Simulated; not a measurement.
# Be2N: what a guessed cell relaxes into, part 2 of 3

Where does this trial cell of Be2N go when cell and atoms are let free?

DFT PBE, scalar-relativistic, plane waves, PAW.

**4. Relaxation on the finer mesh**

The end of the coarse run is made exact in the group found at a tolerance of 0.06 Å and reduced to its primitive cell.

File input.yaml:

```yaml
crystal:
  lattice:
    - [2.5474688763, 0.0, 0.0]
    - [0.0, 2.5474688763, 0.0]
    - [0.0, 0.0, 5.0713623175]
  atoms:
    - { symbol: Be, position: [0.0, 0.0, 0.297493434] }
    - { symbol: Be, position: [0.0, 0.0, 0.702506566] }
    - { symbol: "N", position: [0.0, 0.0, 0.0] }
basis:
  ecutwfc: 420
kpoints:
  mp_grid: { grid: [18, 18, 10] }
hamiltonian:
  xc: pbe
scf:
  occupations: { method: gaussian, width: 0.1 }
output:
  forces: true
  stress: true
  eigenvalues: true
relax:
  adjacent_minimum: "off"
  f_tol: 0.01
  max_steps: 80
  cell: { stress_tol: 0.05 }
```

Command:

```bash
dft run input.yaml --threads 1 --pin off --max-ram 2048MiB --backend cpu --events-out ev --progress --plain --runs-dir out
```

Log:

```text
Warning: RAYON_NUM_THREADS=1 ignored (pool sized by the plan → 1); use --threads N
Engine: dft, x86_64-unknown-linux-gnu
Pseudopotentials: kind: paw
Pseudopotential: Be, paw, valence charge 2, recommended cutoff 420 eV (normal), Be.paw
Pseudopotential: N, paw, valence charge 5, recommended cutoff 420 eV (normal), N.paw
Functional definition: PBE
  parameter kappa = 0.804
  parameter beta = 0.06672455060314922
  exchange = pbe_x(kappa = kappa, mu = beta*pi^2/3)
  correlation = pbe_c(beta = beta)
Crystal: 3 atoms, lattice volume = 32.911 Å³
Basis set: ecut = 420 eV, 653 PW (Γ), exchange–correlation on 36×36×72 points (8 copies of the dense FFT grid, shifted against one another)
Bands: 9, of which v1, the nominal top of the filled ones, is band 5 counted from 1 (4 counted from 0)
Symmetry: 16 space group operations
Space group: P4/mmm (ITA 123), of the structure as read, at distance tolerance 3.2e-5 Å
k-points: 330 of 3240
Non-local potential: Be, projectors of the file, l = 0: 2, l = 1: 2, l = 2: 1
Non-local potential: N, projectors of the file, l = 0: 2, l = 1: 2, l = 2: 1
PAW form: soft (Blöchl's): semilocal exchange-correlation on the pseudo side does not see the compensation charge
PAW one-centre angular grid: Be, 110 points (default); XC on 64 Gauss nodes
PAW one-centre angular grid: N, 110 points (default); XC on 64 Gauss nodes
Initial density: superposition of atomic densities (neutral atoms: chi_scale 0, normalization atom), corrected by the library's trained network
Initial wavefunctions: pseudopotential atomic-orbital guess
Functional: x = pbe(κ = 0.804, μ = 0.2195149727645171), c = pbe(β = 0.06672455060314922)
SCF iter   1: F=—  HF=-567.088549 eV  |F-HF|=—  |Δ(HF+E_count)|=         —  Δρ=6.37e-3  dr2=3.03e-2  ethr=1.77e-3  ⟨swp⟩=5.2  Hψ=22128  notcnv=0
preconditioner: auto → none  [metal: Δε(μ)=0.002 eV  Ē_g=11.039 eV  σ=0.100 eV  W_gap=0.01  n_scr=2 (ndim 8)  ℏωp=19.4 eV  f_vac=0.000  D(μ)=1.11/eV (n_scr^D=6)  sad-step TF]
SCF iter   2: F=—  HF=-567.085253 eV  |F-HF|=—  |Δ(HF+E_count)|=   3.30e-3  Δρ=4.48e-3  dr2=1.68e-2  ethr=3.37e-4  ⟨swp⟩=1.0  Hψ=5610  notcnv=0
SCF iter   3: F=—  HF=-567.082466 eV  |F-HF|=—  |Δ(HF+E_count)|=   2.79e-3  Δρ=6.81e-4  dr2=1.39e-4  ethr=1.87e-4  ⟨swp⟩=1.0  Hψ=2874  notcnv=0
SCF iter   4: F=—  HF=-567.082496 eV  |F-HF|=—  |Δ(HF+E_count)|=   3.02e-5  Δρ=1.41e-4  dr2=1.26e-5  ethr=1.55e-6  ⟨swp⟩=2.5  Hψ=4329  notcnv=0
SCF iter   5: F=—  HF=-567.082594 eV  |F-HF|=—  |Δ(HF+E_count)|=   9.82e-5  Δρ=3.58e-5  dr2=2.14e-7  ethr=1.41e-7  ⟨swp⟩=1.0  Hψ=2886  notcnv=0
SCF iter   6: F=-567.082595 eV  HF=-567.082595 eV  |F-HF|=3.25e-9  |Δ(HF+E_count)|=   2.27e-7  Δρ=3.47e-6  dr2=2.91e-9  ethr=1.11e-9  ⟨swp⟩=5.7  Hψ=14344  notcnv=0
SCF 1 converged in 6 iterations: F = -567.082595 eV  dr2 = 2.91e-9
relax step   1: F+E_penalty+E_count = -567.08259454 eV  Δ(F+E_penalty+E_count) = +0.000e0 eV  max|allowed force component| = 2.578e-1 eV/Å  Δτ_max = 0.0000 Å  P = +0.059 GPa  Ω = 32.911 Å³  (6 SCF iters, dr2 threshold 1.00e-7 eV, accepted)
Crystal: 3 atoms, lattice volume = 32.602 Å³
Basis set: ecut = 420 eV, 625 PW (Γ), exchange–correlation on 36×36×72 points (8 copies of the dense FFT grid, shifted against one another)
Initial density: handed on by an earlier stage of this run
Initial wavefunctions: those handed on with the density
iter 1 solved again at ethr=8.48e-5 eV; its pass at ethr=3.10e-3 eV (dr2=7.63e-3 eV) is discarded
SCF iter   1: F=—  HF=-567.086543 eV  |F-HF|=—  |Δ(HF+E_count)|=         —  Δρ=3.10e-3  dr2=7.57e-3  ethr=8.48e-5  ⟨swp⟩=1.0  Hψ=22510  notcnv=0
preconditioner: auto → none  [metal: Δε(μ)=0.003 eV  Ē_g=11.006 eV  σ=0.100 eV  W_gap=0.02  n_scr=2 (ndim 8)  ℏωp=19.5 eV  f_vac=0.000  D(μ)=1.00/eV (n_scr^D=2)]
SCF iter   2: F=—  HF=-567.085449 eV  |F-HF|=—  |Δ(HF+E_count)|=   1.09e-3  Δρ=5.59e-4  dr2=7.48e-5  ethr=8.41e-5  ⟨swp⟩=1.0  Hψ=2970  notcnv=0
SCF iter   3: F=—  HF=-567.085523 eV  |F-HF|=—  |Δ(HF+E_count)|=   7.33e-5  Δρ=2.97e-4  dr2=2.37e-5  ethr=8.31e-7  ⟨swp⟩=2.2  Hψ=4409  notcnv=0
SCF iter   4: F=—  HF=-567.085522 eV  |F-HF|=—  |Δ(HF+E_count)|=   4.31e-7  Δρ=1.28e-4  dr2=4.46e-6  ethr=2.63e-7  ⟨swp⟩=1.0  Hψ=2970  notcnv=0
iter 5 did not close the SCF: its close was put off for the readings that it lacked (scf_convergence_deferred on its scf_iter line)
SCF iter   5: F=-567.085522 eV  HF=-567.085522 eV  |F-HF|=1.16e-7  |Δ(HF+E_count)|=   2.17e-7  Δρ=2.73e-5  dr2=2.08e-7  ethr=4.96e-8  ⟨swp⟩=1.9  Hψ=4234  notcnv=0
SCF iter   6: F=-567.085522 eV  HF=-567.085522 eV  |F-HF|=1.87e-9  |Δ(HF+E_count)|=  3.02e-10  Δρ=3.27e-6  dr2=2.93e-9  ethr=2.31e-9  ⟨swp⟩=2.1  Hψ=10111  notcnv=0
the search or the solves at the SCF's close seem to have found levels that the self-consistency loop had missed (the run counts 1). By its estimate they hold under 1e-12 electrons; where the run keeps them, the occupations were computed again with them
SCF 2 converged in 6 iterations: F = -567.085522 eV  dr2 = 2.93e-9
relax step   2: F+E_penalty+E_count = -567.08552186 eV  Δ(F+E_penalty+E_count) = -2.927e-3 eV  max|allowed force component| = 1.084e-1 eV/Å  Δτ_max = 0.0063 Å  P = +0.194 GPa  Ω = 32.602 Å³  energy of the carried Pulay correction = +5.258e-4 eV  (6 SCF iters, dr2 threshold 3.00e-7 eV, accepted)
Crystal: 3 atoms, lattice volume = 32.394 Å³
iter 1 solved again at ethr=5.26e-5 eV; its pass at ethr=3.10e-3 eV (dr2=4.74e-3 eV) is discarded
SCF iter   1: F=—  HF=-567.086988 eV  |F-HF|=—  |Δ(HF+E_count)|=         —  Δρ=2.45e-3  dr2=4.71e-3  ethr=5.26e-5  ⟨swp⟩=1.0  Hψ=21684  notcnv=0
preconditioner: auto → none  [metal: Δε(μ)=0.028 eV  Ē_g=11.025 eV  σ=0.100 eV  W_gap=0.15  n_scr=2 (ndim 8)  ℏωp=19.6 eV  f_vac=0.000  D(μ)=1.02/eV (n_scr^D=2)]
SCF iter   2: F=—  HF=-567.086342 eV  |F-HF|=—  |Δ(HF+E_count)|=   6.46e-4  Δρ=5.66e-4  dr2=7.02e-5  ethr=5.24e-5  ⟨swp⟩=1.0  Hψ=2970  notcnv=0
SCF iter   3: F=—  HF=-567.086407 eV  |F-HF|=—  |Δ(HF+E_count)|=   6.52e-5  Δρ=2.80e-4  dr2=2.52e-5  ethr=7.80e-7  ⟨swp⟩=2.1  Hψ=4422  notcnv=0
iter 4 did not close the SCF: its close was put off for the readings that it lacked (scf_convergence_deferred on its scf_iter line)
SCF iter   4: F=-567.086405 eV  HF=-567.086404 eV  |F-HF|=1.30e-7  |Δ(HF+E_count)|=   2.71e-6  Δρ=3.38e-5  dr2=9.50e-8  ethr=2.80e-7  ⟨swp⟩=2.0  Hψ=4309  notcnv=0
iter 5 did not close the SCF: its close was put off for the readings that it lacked (scf_convergence_deferred on its scf_iter line)
SCF iter   5: F=-567.086405 eV  HF=-567.086405 eV  |F-HF|=3.66e-9  |Δ(HF+E_count)|=   1.43e-7  Δρ=4.27e-6  dr2=2.39e-9  ethr=1.06e-9  ⟨swp⟩=2.5  Hψ=4430  notcnv=0
SCF iter   6: F=-567.086405 eV  HF=-567.086405 eV  |F-HF|=1.27e-11  |Δ(HF+E_count)|=   4.33e-9  Δρ=4.92e-7  dr2=3.65e-11  ethr=2.66e-11  ⟨swp⟩=1.2  Hψ=8911  notcnv=0
SCF 3 converged in 6 iterations: F = -567.086405 eV  dr2 = 3.65e-11
relax step   3: F+E_penalty+E_count = -567.08640456 eV  Δ(F+E_penalty+E_count) = -8.827e-4 eV  max|allowed force component| = 1.867e-3 eV/Å  Δτ_max = 0.0033 Å  P = -0.022 GPa  Ω = 32.394 Å³  energy of the carried Pulay correction = +8.822e-4 eV  (6 SCF iters, dr2 threshold 3.00e-7 eV, accepted)
Crystal: 3 atoms, lattice volume = 32.425 Å³
iter 1 solved again at ethr=1.29e-7 eV; its pass at ethr=3.10e-3 eV (dr2=1.16e-5 eV) is discarded
SCF iter   1: F=—  HF=-567.086282 eV  |F-HF|=—  |Δ(HF+E_count)|=         —  Δρ=1.25e-4  dr2=1.15e-5  ethr=1.29e-7  ⟨swp⟩=2.4  Hψ=23173  notcnv=0
preconditioner: auto → none  [metal: Δε(μ)=0.007 eV  Ē_g=11.046 eV  σ=0.100 eV  W_gap=0.04  n_scr=2 (ndim 8)  ℏωp=19.6 eV  f_vac=0.000  D(μ)=1.00/eV (n_scr^D=2)]
SCF iter   2: F=—  HF=-567.086363 eV  |F-HF|=—  |Δ(HF+E_count)|=   8.14e-5  Δρ=5.31e-5  dr2=5.46e-7  ethr=1.28e-7  ⟨swp⟩=1.0  Hψ=2970  notcnv=0
SCF iter   3: F=—  HF=-567.086363 eV  |F-HF|=—  |Δ(HF+E_count)|=   1.67e-8  Δρ=2.25e-5  dr2=1.21e-7  ethr=6.07e-9  ⟨swp⟩=1.4  Hψ=3217  notcnv=0
iter 4 did not close the SCF: its close was put off for the readings that it lacked (scf_convergence_deferred on its scf_iter line)
SCF iter   4: F=-567.086363 eV  HF=-567.086363 eV  |F-HF|=7.78e-10  |Δ(HF+E_count)|=   1.21e-8  Δρ=2.15e-6  dr2=1.82e-9  ethr=1.35e-9  ⟨swp⟩=1.2  Hψ=3121  notcnv=0
iter 5 did not close the SCF: its close was put off for the readings that it lacked (scf_convergence_deferred on its scf_iter line)
SCF iter   5: F=-567.086363 eV  HF=-567.086363 eV  |F-HF|=6.93e-11  |Δ(HF+E_count)|=  2.74e-11  Δρ=3.40e-7  dr2=9.29e-11  ethr=2.02e-11  ⟨swp⟩=2.2  Hψ=4252  notcnv=0
SCF iter   6: F=-567.086363 eV  HF=-567.086363 eV  |F-HF|=2.16e-12  |Δ(HF+E_count)|=  5.80e-12  Δρ=6.76e-8  dr2=3.62e-12  ethr=1.03e-12  ⟨swp⟩=1.0  Hψ=7369  notcnv=0
SCF 4 converged in 6 iterations: F = -567.086363 eV  dr2 = 3.62e-12
relax step   4: F+E_penalty+E_count = -567.08636303 eV  Δ(F+E_penalty+E_count) = +4.153e-5 eV  max|allowed force component| = 4.812e-3 eV/Å  Δτ_max = 0.0003 Å  P = -0.007 GPa  Ω = 32.425 Å³  energy of the carried Pulay correction = +8.277e-4 eV  (6 SCF iters, dr2 threshold 9.90e-8 eV, accepted)
Initial wavefunctions: pseudopotential atomic-orbital guess (no wavefunctions were taken with the density)
iter 1 solved again at ethr=1.54e-7 eV; its pass at ethr=3.10e-3 eV (dr2=1.39e-5 eV) is discarded
SCF iter   1: F=—  HF=-567.085513 eV  |F-HF|=—  |Δ(HF+E_count)|=         —  Δρ=5.56e-5  dr2=2.07e-7  ethr=1.54e-7  ⟨swp⟩=2.8  Hψ=29792  notcnv=0
preconditioner: auto → none  [metal: Δε(μ)=0.006 eV  Ē_g=11.045 eV  σ=0.100 eV  W_gap=0.04  n_scr=2 (ndim 8)  ℏωp=19.6 eV  f_vac=0.000  D(μ)=1.00/eV (n_scr^D=2)]
SCF iter   2: F=—  HF=-567.085597 eV  |F-HF|=—  |Δ(HF+E_count)|=   8.38e-5  Δρ=2.68e-5  dr2=2.98e-8  ethr=2.30e-9  ⟨swp⟩=2.0  Hψ=4450  notcnv=0
SCF iter   3: F=—  HF=-567.085597 eV  |F-HF|=—  |Δ(HF+E_count)|=   1.54e-7  Δρ=3.18e-6  dr2=8.07e-10  ethr=3.31e-10  ⟨swp⟩=2.0  Hψ=4351  notcnv=0
SCF iter   4: F=—  HF=-567.085597 eV  |F-HF|=—  |Δ(HF+E_count)|=   2.90e-9  Δρ=7.12e-7  dr2=2.04e-10  ethr=8.97e-12  ⟨swp⟩=2.1  Hψ=4382  notcnv=0
iter 5 did not close the SCF: its close was put off for the readings that it lacked (scf_convergence_deferred on its scf_iter line)
SCF iter   5: F=-567.085597 eV  HF=-567.085597 eV  |F-HF|=2.27e-12  |Δ(HF+E_count)|=  3.47e-11  Δρ=1.72e-7  dr2=7.64e-12  ethr=2.27e-12  ⟨swp⟩=1.2  Hψ=3035  notcnv=0
SCF iter   6: F=-567.085597 eV  HF=-567.085597 eV  |F-HF|=1.14e-13  |Δ(HF+E_count)|=  6.25e-12  Δρ=4.70e-8  dr2=3.68e-13  ethr=1.00e-12  ⟨swp⟩=3.2  Hψ=10452  notcnv=0
SCF 5 converged in 6 iterations: F = -567.085597 eV  dr2 = 3.68e-13
relax step   5: F+E_penalty+E_count = -567.08559710 eV  Δ(F+E_penalty+E_count) = +7.659e-4 eV  max|allowed force component| = 4.802e-3 eV/Å  Δτ_max = 0.0000 Å  P = -0.049 GPa  Ω = 32.425 Å³  stress off target by 6.70e-2 GPa  SCF on the basis re-selected at this cell (its energy is not comparable with the rows above)  (6 SCF iters)
basis re-selected at this cell: Δ(F+E_penalty+E_count) = +7.659e-4 eV, ΔP = -0.042 GPa vs the last step (what re-selecting the basis moved, of the pressure what is left beyond the Pulay correction that the steps carried, after the strain that the cell walked since its last selection, with what the two solves' SCF thresholds leave and, on support functions, any second-order correction that the steps lacked; it is no measure of the basis error at this ecutwfc). This SCF's stress stands 6.70e-2 GPa from its target on what of the cell is left free (relax.cell.stress_tol is 5.00e-2 GPa) and its largest allowed force component is 4.80e-3 eV/Å (relax.f_tol is 1.00e-2 eV/Å): not within both, so this SCF does not close the relaxation
Crystal: 3 atoms, lattice volume = 32.382 Å³
iter 1 solved again at ethr=1.76e-7 eV; its pass at ethr=3.10e-3 eV (dr2=1.58e-5 eV) is discarded
SCF iter   1: F=—  HF=-567.085599 eV  |F-HF|=—  |Δ(HF+E_count)|=         —  Δρ=1.29e-4  dr2=1.52e-5  ethr=1.76e-7  ⟨swp⟩=1.3  Hψ=21948  notcnv=0
preconditioner: auto → none  [metal: Δε(μ)=0.005 eV  Ē_g=11.050 eV  σ=0.100 eV  W_gap=0.03  n_scr=2 (ndim 8)  ℏωp=19.6 eV  f_vac=0.000  D(μ)=1.00/eV (n_scr^D=2)]
SCF iter   2: F=—  HF=-567.085679 eV  |F-HF|=—  |Δ(HF+E_count)|=   7.94e-5  Δρ=3.88e-5  dr2=5.80e-7  ethr=1.69e-7  ⟨swp⟩=1.1  Hψ=3061  notcnv=0
SCF iter   3: F=—  HF=-567.085679 eV  |F-HF|=—  |Δ(HF+E_count)|=   1.90e-7  Δρ=1.77e-5  dr2=6.61e-8  ethr=6.44e-9  ⟨swp⟩=1.3  Hψ=3136  notcnv=0
iter 4 did not close the SCF: its close was put off for the readings that it lacked (scf_convergence_deferred on its scf_iter line)
SCF iter   4: F=-567.085679 eV  HF=-567.085679 eV  |F-HF|=6.18e-10  |Δ(HF+E_count)|=   2.61e-8  Δρ=1.78e-6  dr2=1.39e-9  ethr=7.35e-10  ⟨swp⟩=2.1  Hψ=4409  notcnv=0
iter 5 did not close the SCF: its close was put off for the readings that it lacked (scf_convergence_deferred on its scf_iter line)
SCF iter   5: F=-567.085679 eV  HF=-567.085679 eV  |F-HF|=4.55e-13  |Δ(HF+E_count)|=  1.95e-10  Δρ=1.70e-7  dr2=1.09e-11  ethr=1.54e-11  ⟨swp⟩=1.8  Hψ=3735  notcnv=0
SCF iter   6: F=-567.085679 eV  HF=-567.085679 eV  |F-HF|=1.14e-13  |Δ(HF+E_count)|=  4.66e-12  Δρ=1.44e-8  dr2=4.60e-14  ethr=1.00e-12  ⟨swp⟩=1.1  Hψ=7375  notcnv=0
SCF 6 converged in 6 iterations: F = -567.085679 eV  dr2 = 4.60e-14
relax step   6: F+E_penalty+E_count = -567.08567865 eV  Δ(F+E_penalty+E_count) = -8.155e-5 eV  max|allowed force component| = 6.891e-4 eV/Å  Δτ_max = 0.0000 Å  P = +0.008 GPa  Ω = 32.382 Å³  energy of the carried Pulay correction = +7.309e-5 eV  (6 SCF iters, dr2 threshold 1.12e-8 eV, accepted)
iter 1 solved again at ethr=1.63e-7 eV; its pass at ethr=3.10e-3 eV (dr2=1.46e-5 eV) is discarded
SCF iter   1: F=—  HF=-567.085516 eV  |F-HF|=—  |Δ(HF+E_count)|=         —  Δρ=6.53e-6  dr2=3.32e-9  ethr=1.63e-7  ⟨swp⟩=2.7  Hψ=29773  notcnv=0
eigensolver tolerance schedule: the retry pair's looser diagonalisation over-reported the residual by 4405.66 of it (diagonalisation noise at 0.30 of the residual, at the tolerance the schedule requests for it); recorded, not acted on — ethr = c·dr2/N_el stays at c = 1.0e-1
preconditioner: auto → none  [metal: Δε(μ)=0.006 eV  Ē_g=11.051 eV  σ=0.100 eV  W_gap=0.03  n_scr=2 (ndim 8)  ℏωp=19.6 eV  f_vac=0.000  D(μ)=1.00/eV (n_scr^D=2)]
SCF iter   2: F=—  HF=-567.085598 eV  |F-HF|=—  |Δ(HF+E_count)|=   8.16e-5  Δρ=3.78e-6  dr2=1.12e-9  ethr=3.69e-11  ⟨swp⟩=3.6  Hψ=5994  notcnv=0
SCF iter   3: F=—  HF=-567.085598 eV  |F-HF|=—  |Δ(HF+E_count)|=   1.66e-9  Δρ=2.10e-6  dr2=2.68e-10  ethr=1.25e-11  ⟨swp⟩=1.4  Hψ=3456  notcnv=0
SCF iter   4: F=—  HF=-567.085598 eV  |F-HF|=—  |Δ(HF+E_count)|=  8.85e-10  Δρ=2.84e-7  dr2=5.08e-11  ethr=2.98e-12  ⟨swp⟩=2.1  Hψ=4400  notcnv=0
iter 5 did not close the SCF: its close was put off for the readings that it lacked (scf_convergence_deferred on its scf_iter line)
SCF iter   5: F=-567.085598 eV  HF=-567.085598 eV  |F-HF|=2.27e-13  |Δ(HF+E_count)|=  1.14e-13  Δρ=5.37e-8  dr2=3.69e-13  ethr=1.00e-12  ⟨swp⟩=1.0  Hψ=2970  notcnv=0
SCF iter   6: F=-567.085598 eV  HF=-567.085598 eV  |F-HF|=1.14e-13  |Δ(HF+E_count)|=  5.68e-13  Δρ=4.56e-9  dr2=5.88e-15  ethr=1.00e-12  ⟨swp⟩=3.1  Hψ=10423  notcnv=0
SCF 7 converged in 6 iterations: F = -567.085598 eV  dr2 = 5.88e-15
relax step   7: F+E_penalty+E_count = -567.08559782 eV  Δ(F+E_penalty+E_count) = +8.083e-5 eV  max|allowed force component| = 6.907e-4 eV/Å  Δτ_max = 0.0000 Å  P = +0.006 GPa  Ω = 32.382 Å³  stress off target by 1.77e-2 GPa  SCF on the basis re-selected at this cell (its energy is not comparable with the rows above)  (6 SCF iters)
basis re-selected at this cell: Δ(F+E_penalty+E_count) = +8.083e-5 eV, ΔP = -0.002 GPa vs the last step (what re-selecting the basis moved, of the pressure what is left beyond the Pulay correction that the steps carried, after the strain that the cell walked since its last selection, with what the two solves' SCF thresholds leave and, on support functions, any second-order correction that the steps lacked; it is no measure of the basis error at this ecutwfc). This SCF's stress stands 1.77e-2 GPa from its target on what of the cell is left free (relax.cell.stress_tol is 5.00e-2 GPa) and its largest allowed force component is 6.91e-4 eV/Å (relax.f_tol is 1.00e-2 eV/Å): within both
SCF converged after 6 iterations
Free energy (F): -567.085598 eV
Harris-Foulkes:  -567.085598 eV  (|F-HF|=1.14e-13)
Internal energy: -567.080582 eV  (E = F + TS)
E sigma→0 (E₀):  -567.083090 eV
Entropy (-TS):   -0.005016 eV (-1.672 meV/atom)
Fermi energy:    4.390032 eV
--- Per-component energies (eV) ---
  E_band       = -12.962028
  E_kinetic    = 163.984532
  E_local      = -314.660735  (includes V_loc(G=0)·N_el)
  E_nonlocal   = 57.284602
  E_hartree    = 107.404814
  E_xc         = -95.782915
  E_vxc        = -112.761462  (∫ρ·V_xc dr)
  E_paw        = -246.113264  (= ΣΔE_a)
  E_vpaw       = -21.618686  (= ΣTr[D̂ρ^β])
  E_aug_tail   = 0.000092  (compensation charges beyond the density's cutoff)
  E_ewald      = -239.197707
  E_smearing   = -0.005016  (= −TS)
  E_closure    = 0.000000  (closes the sum)
  Σ components = -567.085598   (vs F -567.085598, Δ=0.00e0)
--- Forces (eV/Å), atoms counted from 1 ---
  atom   1  Be    -0.00000000     0.00000000     0.00069074
  atom   2  Be     0.00000000     0.00000000    -0.00069074
  atom   3  N      0.00000000    -0.00000000     0.00000000
  max |Σ_I F_I| component: 2.17e-19 eV/Å
--- Stress (GPa, compression-positive) ---
       -0.000488      -0.000000       0.000000
       -0.000000      -0.000488      -0.000000
        0.000000      -0.000000       0.017711
  P = ⅓ Tr σ = 0.0056 GPa (0.056 kbar)
--- Band table (eV; the first three rows and the last of 330) ---
  k-point 0: bands = ["-11.1568", "-2.1208", "-1.8776", "5.0868", "5.0868", "8.0745", "12.0992", "15.4804", "15.4804"]
  k-point 1: bands = ["-11.1551", "-2.4455", "-1.5030", "5.0901", "5.0901", "7.8086", "12.4224", "15.2652", "15.2652"]
  k-point 2: bands = ["-11.1505", "-2.7943", "-1.0152", "5.0988", "5.0988", "7.2166", "13.1838", "14.8817", "14.8817"]
  k-point 329: bands = ["-8.0769", "0.8821", "0.9004", "0.9004", "5.5373", "5.5373", "7.2978", "11.3085", "11.8307"]
--- Relaxed structure (5 steps of the walk, 5 accepted, 2 SCFs on fresh bases) ---
  F+E_penalty+E_count = -567.08559782 eV   max|allowed force component| = 6.907e-4 eV/Å   (the final SCF, on the basis selected at the relaxed cell)
  cell:  # Å, volume = 32.3819 Å³
    - [2.529013253577005, 0.0, 0.0]
    - [0.0, 2.529013253577005, 0.0]
    - [0.0, 0.0, 5.062905051374281]
  atoms:
    - { symbol: Be, position: [-1.2304965259263948e-38, 0.0, 0.2994316206039848] }
    - { symbol: Be, position: [-1.2304965259263948e-38, 0.0, 0.7005683793960152] }
    - { symbol: N, position: [2.46099305185279e-38, 0.0, 5.701043649194324e-20] }
```

It took 26 s on 1 thread of Intel Xeon 6975P-C (Granite Rapids), shared host; peak memory 0.46 GiB.

The steps of the relaxation:

| step | E - E(step 1) (eV/cell) | largest force component (eV/Å) | pressure (GPa) | volume (Å³) |
| --- | --- | --- | --- | --- |
| 1 | 0.0000 | 0.2578 | 0.06 | 32.91 |
| 2 | -0.0029 | 0.1084 | 0.19 | 32.60 |
| 3 | -0.0038 | 0.0019 | -0.02 | 32.39 |
| 4 | -0.0038 | 0.0048 | -0.01 | 32.43 |
| 5 | -0.0030 | 0.0048 | -0.05 | 32.43 |
| 6 | -0.0031 | 0.0007 | 0.01 | 32.38 |
| 7 | -0.0030 | 0.0007 | 0.01 | 32.38 |

Step 1 is the start. Steps 5, 7 each repeat the geometry before them on a plane-wave basis chosen anew, so the energy can jump there without any move.

|  | before | after | change |
| --- | --- | --- | --- |
| a (Å) | 2.547 | 2.529 | -0.7 % |
| b (Å) | 2.547 | 2.529 | -0.7 % |
| c (Å) | 5.071 | 5.063 | -0.2 % |
| volume (Å³/atom) | 10.97 | 10.79 | -1.6 % |
| shortest distance (Å) | 1.509 | 1.516 | +0.5 % |
| space group (0.01 Å) | P4/mmm | P4/mmm | same |

The run keeps the 16 symmetry operations of the start, so it could not have lowered the symmetry.

(Continued in part 3 of 3.)
